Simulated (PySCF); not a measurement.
# Ways to converge the SCF of TeC, part 2 of 4

PySCF 2.14.0; each run moves one setting of the base script, with the edits that it forces.

## 4. Point-group symmetry on

Run 2 changes point-group symmetry: off → on.

Input file input.py:

```python
from pyscf import gto, scf, mcscf, mrpt

mol = gto.M(
    atom='Te 0 0 0; C 0 0 2.03',
    basis='x2c-svpall',
    charge=0,
    spin=0,
    symmetry=True,
    verbose=4,
)
mf = scf.ROHF(mol)
mf = mf.sfx2c1e()
mf.kernel()
mc = mcscf.CASSCF(mf, 5, 6)
mc.kernel()
mc.analyze()
mrpt.NEVPT(mc).kernel()
mf.dip_moment()
print('orbital energies (hartree):', mf.mo_energy[..., max(0, mol.nelec[1]-3):mol.nelec[0]+3].round(4))
```

Started as:

```console
$ python input.py
```

Log:

```text
[... 7 set-up lines left out, the same as in an earlier log ...]
[INPUT] symmetry True subgroup None
[... 6 set-up lines left out, the same as in an earlier log ...]
point group symmetry = Coov
symmetry origin: [0.         0.         0.39684249]
symmetry axis x: [1. 0. 0.]
symmetry axis y: [0. 1. 0.]
symmetry axis z: [0. 0. 1.]
num. orbitals of irrep A1 = 20
num. orbitals of irrep E1x = 11
num. orbitals of irrep E1y = 11
num. orbitals of irrep E2x = 4
num. orbitals of irrep E2y = 4
[... 6 set-up lines left out, the same as in an earlier log ...]
******** <class 'pyscf.x2c.sfx2c1e.sfX2C1eSymAdaptedROHF'> ********
method = sfX2C1eSymAdaptedROHF
[... 2 set-up lines left out, the same as in an earlier log ...]
level_shift factor = 0
[... 14 set-up lines left out, the same as in an earlier log ...]
Freeze 0 electrons in irreps []
    58 free electrons in irreps A1 E1x E1y E2x E2y
[... 1 set-up line left out, the same as in an earlier log ...]
init E= -6827.64482268414
HOMO (A1) = -0.248507193981975  LUMO (E1y) = -0.0400103449327633
cycle= 1 E= -6827.85532599523  delta_E= -0.211  |g|= 0.524  |ddm|= 1.23
HOMO (E1y) = -0.383167350206871  LUMO (E1y) = -0.0855937557027793
cycle= 2 E= -6827.65182372841  delta_E= 0.204  |g|= 1.01  |ddm|= 1.18
HOMO (E1y) = -0.354922739487031  LUMO (E1y) = -0.00725013027218124
cycle= 3 E= -6827.97423424397  delta_E= -0.322  |g|= 0.0624  |ddm|= 0.686
HOMO (E1y) = -0.357052875190838  LUMO (E1y) = 0.0161697823121787
cycle= 4 E= -6827.97697040225  delta_E= -0.00274  |g|= 0.0238  |ddm|= 0.101
HOMO (E1y) = -0.357478518816591  LUMO (E1y) = 0.0160969795051931
cycle= 5 E= -6827.97762014923  delta_E= -0.00065  |g|= 0.0135  |ddm|= 0.0536
HOMO (E1y) = -0.356415696064542  LUMO (E1y) = 0.015338206340465
cycle= 6 E= -6827.97783556365  delta_E= -0.000215  |g|= 0.00479  |ddm|= 0.0385
HOMO (E1y) = -0.356897997490009  LUMO (E1y) = 0.0152455469136461
cycle= 7 E= -6827.97787072337  delta_E= -3.52e-05  |g|= 0.000848  |ddm|= 0.02
HOMO (E1y) = -0.356698211945778  LUMO (E1y) = 0.0153795787617028
cycle= 8 E= -6827.97787163081  delta_E= -9.07e-07  |g|= 0.000178  |ddm|= 0.00315
HOMO (E1y) = -0.356669003481477  LUMO (E1y) = 0.015344010918976
cycle= 9 E= -6827.97787166  delta_E= -2.92e-08  |g|= 2.45e-05  |ddm|= 0.000595
HOMO (E1y) = -0.356668418190422  LUMO (E1y) = 0.0153409242699132
cycle= 10 E= -6827.97787166029  delta_E= -2.84e-10  |g|= 1.57e-06  |ddm|= 4.45e-05
HOMO (E1y) = -0.356668330024664  LUMO (E1y) = 0.0153405617250755
Extra cycle  E= -6827.97787166028  delta_E= 1.82e-12  |g|= 6.57e-07  |ddm|= 2.98e-06
converged SCF energy = -6827.97787166028

******** <class 'pyscf.mcscf.mc1step_symm.SymAdaptedCASSCF'> ********
CAS (3e+3e, 5o), ncore = 26, nvir = 19
max_cycle_macro = 50
max_cycle_micro = 4
conv_tol = 1e-07
conv_tol_grad = None
orbital rotation max_stepsize = 0.02
orbital rotation threshold for CI restart = 0.01
augmented hessian ah_max_cycle = 30
augmented hessian ah_conv_tol = 1e-12
augmented hessian ah_linear dependence = 1e-14
augmented hessian ah_level shift = 1e-08
augmented hessian ah_start_tol = 2.5
augmented hessian ah_start_cycle = 3
augmented hessian ah_grad_trust_region = 3
kf_trust_region = 3
kf_interval = 4
ci_response_space = 4
ci_grad_trust_region = 3
with_dep4 0
natorb = False
canonicalization = True
sorting_mo_energy = False
ao2mo_level = 2
internal_rotation = False
******** <class 'pyscf.fci.direct_spin1_symm.FCISolver'> ********
max. cycles = 50
conv_tol = 1e-08
davidson only = False
linear dependence = 1e-12
level shift = 0.001
max iter space = 12
nroots = 1
pspace_size = 400
spin = None
CI wfn symmetry = None
Symmetries of active orbitals: A1 E1x E1y E1x E1y
Active space CI wfn symmetry = A1
CASCI E = -6828.03386866378  S^2 = 0.0000000
Set conv_tol_grad to 0.000316228
macro iter   1 ( 21 JK    4 micro), CASSCF E = -6828.04558576420  dE = -1.17171004e-02  S^2 = 0.0000000
               |grad[o]|=0.0741  |grad[c]|=0.0268  |ddm|=0.0282  |maxRot[o]|=0.311
macro iter   2 ( 21 JK    4 micro), CASSCF E = -6828.05267719504  dE = -7.09143084e-03  S^2 = 0.0000000
               |grad[o]|=0.0538  |grad[c]|=0.0469  |ddm|=0.0257  |maxRot[o]|=0.159
macro iter   3 ( 20 JK    4 micro), CASSCF E = -6828.05554676634  dE = -2.86957130e-03  S^2 = 0.0000000
               |grad[o]|=0.0348  |grad[c]|=0.0375  |ddm|=0.0286  |maxRot[o]|=0.121
macro iter   4 ( 20 JK    4 micro), CASSCF E = -6828.05738729488  dE = -1.84052854e-03  S^2 = 0.0000000
               |grad[o]|=0.0277  |grad[c]|=0.0177  |ddm|=0.0119  |maxRot[o]|=0.178
macro iter   5 ( 14 JK    4 micro), CASSCF E = -6828.05767769353  dE = -2.90398645e-04  S^2 = 0.0000000
               |grad[o]|=0.0136  |grad[c]|=0.00739  |ddm|=0.00714  |maxRot[o]|=0.123
macro iter   6 ( 12 JK    4 micro), CASSCF E = -6828.05771374344  dE = -3.60499162e-05  S^2 = 0.0000000
               |grad[o]|=0.00504  |grad[c]|=0.000333  |ddm|=0.000881  |maxRot[o]|=0.0216
macro iter   7 (  6 JK    2 micro), CASSCF E = -6828.05771606404  dE = -2.32059574e-06  S^2 = 0.0000000
               |grad[o]|=0.000331  |grad[c]|=8.78e-05  |ddm|=0.000446  |maxRot[o]|=0.00784
macro iter   8 (  3 JK    1 micro), CASSCF E = -6828.05771611752  dE = -5.34837454e-08  S^2 = 0.0000000
               |grad[o]|=5.91e-05  |grad[c]|=8.97e-05  |ddm|=9.61e-05  |maxRot[o]|=0.00109
1-step CASSCF converged in   8 macro (117 JK  27 micro) steps
CASSCF canonicalization
Density matrix diagonal elements [1.9588918  1.87993948 1.87993948 0.14061462 0.14061462]
CASSCF energy = -6828.05771611752
CASCI E = -6828.05771611752  E(CI) = -7.51134788005038  S^2 = 0.0000000
Natural occ [1.9588918  1.88345397 1.88345397 0.13710013 0.13710013]
Natural orbital (expansion on meta-Lowdin AOs) in CAS space
               #1        #2        #3        #4        #5
0 Te 1s          0.00004  -0.00000   0.00000  -0.00000  -0.00000
0 Te 2s         -0.00006  -0.00000   0.00000  -0.00000   0.00000
0 Te 3s          0.00005   0.00000   0.00000   0.00000   0.00000
0 Te 4s         -0.00015  -0.00000  -0.00000  -0.00000  -0.00000
0 Te 5s         -0.09258   0.00000  -0.00000  -0.00000   0.00000
0 Te 6s          0.01487   0.00000  -0.00000  -0.00000   0.00000
0 Te 2px         0.00000  -0.00001  -0.00000  -0.00003  -0.00000
0 Te 2py        -0.00000  -0.00000  -0.00001  -0.00000  -0.00003
0 Te 2pz        -0.00010  -0.00000  -0.00000  -0.00000  -0.00000
0 Te 3px         0.00000   0.00007   0.00000   0.00026   0.00000
0 Te 3py         0.00000  -0.00000   0.00007  -0.00000   0.00026
0 Te 3pz         0.00069   0.00000  -0.00000   0.00000  -0.00000
0 Te 4px        -0.00000  -0.00059  -0.00000  -0.00101   0.00000
0 Te 4py        -0.00000  -0.00000  -0.00059  -0.00000  -0.00101
0 Te 4pz        -0.00154  -0.00000  -0.00000  -0.00000  -0.00000
0 Te 5px         0.00000   0.85094   0.00000  -0.52301  -0.00000
0 Te 5py         0.00000   0.00000   0.85094  -0.00000  -0.52301
0 Te 5pz         0.07502  -0.00000   0.00000  -0.00000   0.00000
0 Te 6px         0.00000  -0.01362  -0.00000   0.03566  -0.00000
0 Te 6py         0.00000  -0.00000  -0.01362  -0.00000   0.03566
0 Te 6pz        -0.00287   0.00000  -0.00000  -0.00000   0.00000
0 Te 3dxy       -0.00000  -0.00000  -0.00000  -0.00000  -0.00000
0 Te 3dyz        0.00000  -0.00000  -0.00029  -0.00000  -0.00057
0 Te 3dz^2      -0.00068   0.00000   0.00000  -0.00000   0.00000
0 Te 3dxz        0.00000  -0.00029   0.00000  -0.00057   0.00000
0 Te 3dx2-y2    -0.00000   0.00000  -0.00000   0.00000  -0.00000
0 Te 4dxy        0.00000  -0.00000   0.00000  -0.00000   0.00000
0 Te 4dyz        0.00000   0.00000  -0.00247   0.00000  -0.00535
0 Te 4dz^2       0.00262   0.00000   0.00000   0.00000   0.00000
0 Te 4dxz       -0.00000  -0.00247   0.00000  -0.00535   0.00000
0 Te 4dx2-y2    -0.00000  -0.00000  -0.00000  -0.00000  -0.00000
0 Te 5dxy       -0.00000  -0.00000  -0.00000   0.00000  -0.00000
0 Te 5dyz        0.00000  -0.00000   0.04822  -0.00000   0.03178
0 Te 5dz^2       0.01073   0.00000  -0.00000  -0.00000   0.00000
0 Te 5dxz        0.00000   0.04822  -0.00000   0.03178  -0.00000
0 Te 5dx2-y2    -0.00000   0.00000   0.00000  -0.00000   0.00000
1 C 1s           0.01590   0.00000   0.00000  -0.00000   0.00000
1 C 2s           0.90798  -0.00000   0.00000   0.00000  -0.00000
1 C 3s           0.04976  -0.00000   0.00000   0.00000  -0.00000
1 C 2px         -0.00000   0.52160   0.00000   0.85096   0.00000
1 C 2py         -0.00000   0.00000   0.52160   0.00000   0.85096
1 C 2pz          0.39730   0.00000  -0.00000  -0.00000   0.00000
1 C 3px         -0.00000   0.02592  -0.00000   0.00247   0.00000
1 C 3py         -0.00000  -0.00000   0.02592   0.00000   0.00247
1 C 3pz          0.01806   0.00000  -0.00000  -0.00000   0.00000
1 C 3dxy         0.00000   0.00000   0.00000   0.00000  -0.00000
1 C 3dyz         0.00000   0.00000  -0.02550  -0.00000  -0.00242
1 C 3dz^2       -0.01031  -0.00000   0.00000   0.00000  -0.00000
1 C 3dxz         0.00000  -0.02550   0.00000  -0.00242  -0.00000
1 C 3dx2-y2      0.00000  -0.00000  -0.00000   0.00000  -0.00000
<mo_coeff-mcscf|mo_coeff-hf>  1      1        1.00000000
<mo_coeff-mcscf|mo_coeff-hf>  2      2        1.00000000
<mo_coeff-mcscf|mo_coeff-hf>  3      3        1.00000000
<mo_coeff-mcscf|mo_coeff-hf>  4      4        1.00000000
<mo_coeff-mcscf|mo_coeff-hf>  5      5        1.00000000
<mo_coeff-mcscf|mo_coeff-hf>  6      6        1.00000000
<mo_coeff-mcscf|mo_coeff-hf>  7      7        1.00000000
<mo_coeff-mcscf|mo_coeff-hf>  8      8        1.00000000
<mo_coeff-mcscf|mo_coeff-hf>  9      9        1.00000000
<mo_coeff-mcscf|mo_coeff-hf>  10     10       1.00000000
<mo_coeff-mcscf|mo_coeff-hf>  11     11       1.00000000
<mo_coeff-mcscf|mo_coeff-hf>  12     12       1.00000000
<mo_coeff-mcscf|mo_coeff-hf>  13     13       1.00000000
<mo_coeff-mcscf|mo_coeff-hf>  14     14       1.00000000
<mo_coeff-mcscf|mo_coeff-hf>  15     15       0.99992064
<mo_coeff-mcscf|mo_coeff-hf>  16     16       0.99999980
<mo_coeff-mcscf|mo_coeff-hf>  17     17       0.99999978
<mo_coeff-mcscf|mo_coeff-hf>  18     18       0.99999768
<mo_coeff-mcscf|mo_coeff-hf>  19     19       0.99999768
<mo_coeff-mcscf|mo_coeff-hf>  20     20       0.99993721
<mo_coeff-mcscf|mo_coeff-hf>  21     21       0.99999927
<mo_coeff-mcscf|mo_coeff-hf>  22     22       0.99999927
<mo_coeff-mcscf|mo_coeff-hf>  23     23       0.99999999
<mo_coeff-mcscf|mo_coeff-hf>  24     24       0.99999999
<mo_coeff-mcscf|mo_coeff-hf>  25     25       0.88417767
<mo_coeff-mcscf|mo_coeff-hf>  25     26       0.45523042
<mo_coeff-mcscf|mo_coeff-hf>  26     26       0.50053070
<mo_coeff-mcscf|mo_coeff-hf>  26     27       0.84857138
<mo_coeff-mcscf|mo_coeff-hf>  27     25       0.43917671
<mo_coeff-mcscf|mo_coeff-hf>  27     26      -0.73619779
<mo_coeff-mcscf|mo_coeff-hf>  27     27       0.51322203
<mo_coeff-mcscf|mo_coeff-hf>  28     28       0.99977468
<mo_coeff-mcscf|mo_coeff-hf>  29     29       0.99977468
<mo_coeff-mcscf|mo_coeff-hf>  30     30       0.97588822
<mo_coeff-mcscf|mo_coeff-hf>  31     31       0.97588822
<mo_coeff-mcscf|mo_coeff-hf>  32     32       0.99692093
<mo_coeff-mcscf|mo_coeff-hf>  33     33       0.99957372
<mo_coeff-mcscf|mo_coeff-hf>  34     34       0.99999839
<mo_coeff-mcscf|mo_coeff-hf>  35     35       0.99999839
<mo_coeff-mcscf|mo_coeff-hf>  36     36       0.98958860
<mo_coeff-mcscf|mo_coeff-hf>  37     37       0.98958860
<mo_coeff-mcscf|mo_coeff-hf>  38     38       0.99755817
<mo_coeff-mcscf|mo_coeff-hf>  39     39       0.99693720
<mo_coeff-mcscf|mo_coeff-hf>  40     40       0.99284141
<mo_coeff-mcscf|mo_coeff-hf>  41     41       0.99284141
<mo_coeff-mcscf|mo_coeff-hf>  42     42       0.97624891
<mo_coeff-mcscf|mo_coeff-hf>  43     43       0.97624891
<mo_coeff-mcscf|mo_coeff-hf>  44     44       0.99428613
<mo_coeff-mcscf|mo_coeff-hf>  45     45       0.99485133
<mo_coeff-mcscf|mo_coeff-hf>  46     46       0.99999840
<mo_coeff-mcscf|mo_coeff-hf>  47     47       0.99999840
<mo_coeff-mcscf|mo_coeff-hf>  48     48       0.99991464
<mo_coeff-mcscf|mo_coeff-hf>  49     49       0.99991464
<mo_coeff-mcscf|mo_coeff-hf>  50     50       0.99996969
** Largest CI components **
  [alpha occ-orbitals] [beta occ-orbitals]            CI coefficient
  [0 1 2]              [0 1 2]                        -0.921483583809
  [0 2 3]              [0 2 3]                         0.159303637929
  [0 2 3]              [0 1 4]                        -0.116680803047
  [0 1 4]              [0 2 3]                        -0.116680803047
  [0 1 4]              [0 1 4]                         0.159303637941
 ** Mulliken pop on meta-lowdin orthogonal AOs  **
 ** Mulliken pop  **
pop of  0 Te 1s           2.00000
pop of  0 Te 2s           2.00000
pop of  0 Te 3s           2.00000
pop of  0 Te 4s           2.00000
pop of  0 Te 5s           1.85282
pop of  0 Te 6s           0.00579
pop of  0 Te 2px          2.00000
pop of  0 Te 2py          2.00000
pop of  0 Te 2pz          2.00000
pop of  0 Te 3px          2.00000
pop of  0 Te 3py          2.00000
pop of  0 Te 3pz          2.00000
pop of  0 Te 4px          2.00000
pop of  0 Te 4py          2.00000
pop of  0 Te 4pz          2.00000
pop of  0 Te 5px          1.40130
pop of  0 Te 5py          1.40130
pop of  0 Te 5pz          1.10954
pop of  0 Te 6px          0.00053
pop of  0 Te 6py          0.00053
pop of  0 Te 6pz          0.00962
pop of  0 Te 3dxy         2.00000
pop of  0 Te 3dyz         2.00000
pop of  0 Te 3dz^2        1.99999
pop of  0 Te 3dxz         2.00000
pop of  0 Te 3dx2-y2      2.00000
pop of  0 Te 4dxy         1.99998
pop of  0 Te 4dyz         1.99990
pop of  0 Te 4dz^2        1.99951
pop of  0 Te 4dxz         1.99990
pop of  0 Te 4dx2-y2      1.99998
pop of  0 Te 5dxy         0.00002
pop of  0 Te 5dyz         0.00454
pop of  0 Te 5dz^2        0.00783
pop of  0 Te 5dxz         0.00454
pop of  0 Te 5dx2-y2      0.00002
pop of  1 C 1s            1.99998
pop of  1 C 2s            1.77790
pop of  1 C 3s            0.01274
pop of  1 C 2px           0.61177
pop of  1 C 2py           0.61177
pop of  1 C 2pz           1.17727
pop of  1 C 3px           0.00127
pop of  1 C 3py           0.00127
pop of  1 C 3pz           0.00096
pop of  1 C 3dxy          0.00000
pop of  1 C 3dyz          0.00125
pop of  1 C 3dz^2         0.00495
pop of  1 C 3dxz          0.00125
pop of  1 C 3dx2-y2       0.00000
 ** Mulliken atomic charges  **
charge of    0Te =      0.20238
charge of    1C =     -0.20238
Mulliken spin population analysis on meta-Lowdin AOs:
 ** Mulliken pop on meta-lowdin orthogonal AOs  **
 ** Mulliken pop  **
pop of  0 Te 1s          -0.00000
pop of  0 Te 2s          -0.00000
pop of  0 Te 3s           0.00000
pop of  0 Te 4s           0.00000
pop of  0 Te 5s          -0.00000
pop of  0 Te 6s          -0.00000
pop of  0 Te 2px         -0.00000
pop of  0 Te 2py          0.00000
pop of  0 Te 2pz          0.00000
pop of  0 Te 3px         -0.00000
pop of  0 Te 3py          0.00000
pop of  0 Te 3pz         -0.00000
pop of  0 Te 4px         -0.00000
pop of  0 Te 4py          0.00000
pop of  0 Te 4pz          0.00000
pop of  0 Te 5px         -0.00000
pop of  0 Te 5py         -0.00000
pop of  0 Te 5pz         -0.00000
pop of  0 Te 6px          0.00000
pop of  0 Te 6py          0.00000
pop of  0 Te 6pz         -0.00000
pop of  0 Te 3dxy         0.00000
pop of  0 Te 3dyz        -0.00000
pop of  0 Te 3dz^2       -0.00000
pop of  0 Te 3dxz        -0.00000
pop of  0 Te 3dx2-y2     -0.00000
pop of  0 Te 4dxy        -0.00000
pop of  0 Te 4dyz        -0.00000
pop of  0 Te 4dz^2        0.00000
pop of  0 Te 4dxz        -0.00000
pop of  0 Te 4dx2-y2     -0.00000
pop of  0 Te 5dxy         0.00000
pop of  0 Te 5dyz         0.00000
pop of  0 Te 5dz^2       -0.00000
pop of  0 Te 5dxz         0.00000
pop of  0 Te 5dx2-y2      0.00000
pop of  1 C 1s           -0.00000
pop of  1 C 2s           -0.00000
pop of  1 C 3s           -0.00000
pop of  1 C 2px           0.00000
pop of  1 C 2py           0.00000
pop of  1 C 2pz          -0.00000
pop of  1 C 3px          -0.00000
pop of  1 C 3py           0.00000
pop of  1 C 3pz          -0.00000
pop of  1 C 3dxy          0.00000
pop of  1 C 3dyz          0.00000
pop of  1 C 3dz^2        -0.00000
pop of  1 C 3dxz         -0.00000
pop of  1 C 3dx2-y2       0.00000
 ** Mulliken atomic charges  **
charge of    0Te =     52.00000
charge of    1C =      6.00000
spop of 0 Te 1s        -0.00000
spop of 0 Te 2s        -0.00000
spop of 0 Te 3s         0.00000
spop of 0 Te 4s         0.00000
spop of 0 Te 5s        -0.00000
spop of 0 Te 6s        -0.00000
spop of 0 Te 2px       -0.00000
spop of 0 Te 2py        0.00000
spop of 0 Te 2pz        0.00000
spop of 0 Te 3px       -0.00000
spop of 0 Te 3py        0.00000
spop of 0 Te 3pz       -0.00000
spop of 0 Te 4px       -0.00000
spop of 0 Te 4py        0.00000
spop of 0 Te 4pz        0.00000
spop of 0 Te 5px       -0.00000
spop of 0 Te 5py       -0.00000
spop of 0 Te 5pz       -0.00000
spop of 0 Te 6px        0.00000
spop of 0 Te 6py        0.00000
spop of 0 Te 6pz       -0.00000
spop of 0 Te 3dxy       0.00000
spop of 0 Te 3dyz      -0.00000
spop of 0 Te 3dz^2     -0.00000
spop of 0 Te 3dxz      -0.00000
spop of 0 Te 3dx2-y2   -0.00000
spop of 0 Te 4dxy      -0.00000
spop of 0 Te 4dyz      -0.00000
spop of 0 Te 4dz^2      0.00000
spop of 0 Te 4dxz      -0.00000
spop of 0 Te 4dx2-y2   -0.00000
spop of 0 Te 5dxy       0.00000
spop of 0 Te 5dyz       0.00000
spop of 0 Te 5dz^2     -0.00000
spop of 0 Te 5dxz       0.00000
spop of 0 Te 5dx2-y2    0.00000
spop of 1 C 1s         -0.00000
spop of 1 C 2s         -0.00000
spop of 1 C 3s         -0.00000
spop of 1 C 2px         0.00000
spop of 1 C 2py         0.00000
spop of 1 C 2pz        -0.00000
spop of 1 C 3px        -0.00000
spop of 1 C 3py         0.00000
spop of 1 C 3pz        -0.00000
spop of 1 C 3dxy        0.00000
spop of 1 C 3dyz        0.00000
spop of 1 C 3dz^2      -0.00000
spop of 1 C 3dxz       -0.00000
spop of 1 C 3dx2-y2     0.00000
Mulliken atomic spins:
spin of  0Te =      0.00000
spin of  1C =      0.00000

******** <class 'pyscf.mrpt.nevpt2.NEVPT'> ********
NEVPT2 (3e+3e, 5o), ncore = 26, nvir = 19
root = 0
Natural occ [1.9588918  1.88345397 1.88345397 0.13710013 0.13710013]
Natural orbital (expansion on meta-Lowdin AOs) in CAS space
               #1        #2        #3        #4        #5
0 Te 1s          0.00004  -0.00000   0.00000  -0.00000  -0.00000
0 Te 2s         -0.00006  -0.00000   0.00000  -0.00000   0.00000
0 Te 3s          0.00005   0.00000   0.00000   0.00000   0.00000
0 Te 4s         -0.00015  -0.00000  -0.00000  -0.00000  -0.00000
0 Te 5s         -0.09258   0.00000  -0.00000  -0.00000   0.00000
0 Te 6s          0.01487   0.00000  -0.00000  -0.00000   0.00000
0 Te 2px         0.00000  -0.00001  -0.00000  -0.00003  -0.00000
0 Te 2py        -0.00000  -0.00000  -0.00001  -0.00000  -0.00003
0 Te 2pz        -0.00010  -0.00000  -0.00000  -0.00000  -0.00000
0 Te 3px         0.00000   0.00007   0.00000   0.00026   0.00000
0 Te 3py         0.00000  -0.00000   0.00007  -0.00000   0.00026
0 Te 3pz         0.00069   0.00000  -0.00000   0.00000  -0.00000
0 Te 4px        -0.00000  -0.00059  -0.00000  -0.00101   0.00000
0 Te 4py        -0.00000  -0.00000  -0.00059  -0.00000  -0.00101
0 Te 4pz        -0.00154  -0.00000  -0.00000  -0.00000  -0.00000
0 Te 5px         0.00000   0.85094   0.00000  -0.52301  -0.00000
0 Te 5py         0.00000   0.00000   0.85094  -0.00000  -0.52301
0 Te 5pz         0.07502  -0.00000   0.00000  -0.00000   0.00000
0 Te 6px         0.00000  -0.01362  -0.00000   0.03566  -0.00000
0 Te 6py         0.00000  -0.00000  -0.01362  -0.00000   0.03566
0 Te 6pz        -0.00287   0.00000  -0.00000  -0.00000   0.00000
0 Te 3dxy       -0.00000  -0.00000  -0.00000  -0.00000  -0.00000
0 Te 3dyz        0.00000  -0.00000  -0.00029  -0.00000  -0.00057
0 Te 3dz^2      -0.00068   0.00000   0.00000  -0.00000   0.00000
0 Te 3dxz        0.00000  -0.00029   0.00000  -0.00057   0.00000
0 Te 3dx2-y2    -0.00000   0.00000  -0.00000   0.00000  -0.00000
0 Te 4dxy        0.00000  -0.00000   0.00000  -0.00000   0.00000
0 Te 4dyz        0.00000   0.00000  -0.00247   0.00000  -0.00535
0 Te 4dz^2       0.00262   0.00000   0.00000   0.00000   0.00000
0 Te 4dxz       -0.00000  -0.00247   0.00000  -0.00535   0.00000
0 Te 4dx2-y2    -0.00000  -0.00000  -0.00000  -0.00000  -0.00000
0 Te 5dxy       -0.00000  -0.00000  -0.00000   0.00000  -0.00000
0 Te 5dyz        0.00000  -0.00000   0.04822  -0.00000   0.03178
0 Te 5dz^2       0.01073   0.00000  -0.00000  -0.00000   0.00000
0 Te 5dxz        0.00000   0.04822  -0.00000   0.03178  -0.00000
0 Te 5dx2-y2    -0.00000   0.00000   0.00000  -0.00000   0.00000
1 C 1s           0.01590   0.00000   0.00000  -0.00000   0.00000
1 C 2s           0.90798  -0.00000   0.00000   0.00000  -0.00000
1 C 3s           0.04976  -0.00000   0.00000   0.00000  -0.00000
1 C 2px         -0.00000   0.52160   0.00000   0.85096   0.00000
1 C 2py         -0.00000   0.00000   0.52160   0.00000   0.85096
1 C 2pz          0.39730   0.00000  -0.00000  -0.00000   0.00000
1 C 3px         -0.00000   0.02592  -0.00000   0.00247   0.00000
1 C 3py         -0.00000  -0.00000   0.02592   0.00000   0.00247
1 C 3pz          0.01806   0.00000  -0.00000  -0.00000   0.00000
1 C 3dxy         0.00000   0.00000   0.00000   0.00000  -0.00000
1 C 3dyz         0.00000   0.00000  -0.02550  -0.00000  -0.00242
1 C 3dz^2       -0.01031  -0.00000   0.00000   0.00000  -0.00000
1 C 3dxz         0.00000  -0.02550   0.00000  -0.00242  -0.00000
1 C 3dx2-y2      0.00000  -0.00000  -0.00000   0.00000  -0.00000
<CAS-nat-orb|mo-hf>  27     25       0.43917671
<CAS-nat-orb|mo-hf>  27     26      -0.73619779
<CAS-nat-orb|mo-hf>  27     27       0.51322203
<CAS-nat-orb|mo-hf>  28     28       0.99866781
<CAS-nat-orb|mo-hf>  29     29       0.99866781
<CAS-nat-orb|mo-hf>  30     30       0.97493967
<CAS-nat-orb|mo-hf>  31     31       0.97493967
Sr    (-1)',   E = -0.02400757454580
Si    (+1)',   E = -0.00013593352002
Sijrs (0)  ,   E = -0.04147839541978
Sijr  (+1) ,   E = -0.00625520345076
Srsi  (-1) ,   E = -0.04230747540932
Srs   (-2) ,   E = -0.02752739912165
Sij   (+2) ,   E = -0.00057655552863
Sir   (0)' ,   E = -0.04175592156859
Nevpt2 Energy = -0.184044458564550
Dipole moment(X, Y, Z, Debye): -0.00000,  0.00000, -1.62089
orbital energies (hartree): [-0.4211 -0.3567 -0.3567  0.0153  0.0153  0.1441]
```

It took 3.7 s on 1 thread, shared host.

Result: E(SCF) = -6827.977872 Eh (no change), 10 cycles, E(CAS) − E(SCF) = -0.07984 Eh, NEVPT2 = -0.18404 Eh, μ = 1.62 D (of the SCF density).

Natural occupations of the active orbitals: 1.96, 1.88, 1.88, 0.14, 0.14. 4 lie more than 0.1 from a whole number, so several configurations matter.

(Continued in part 3 of 4.)
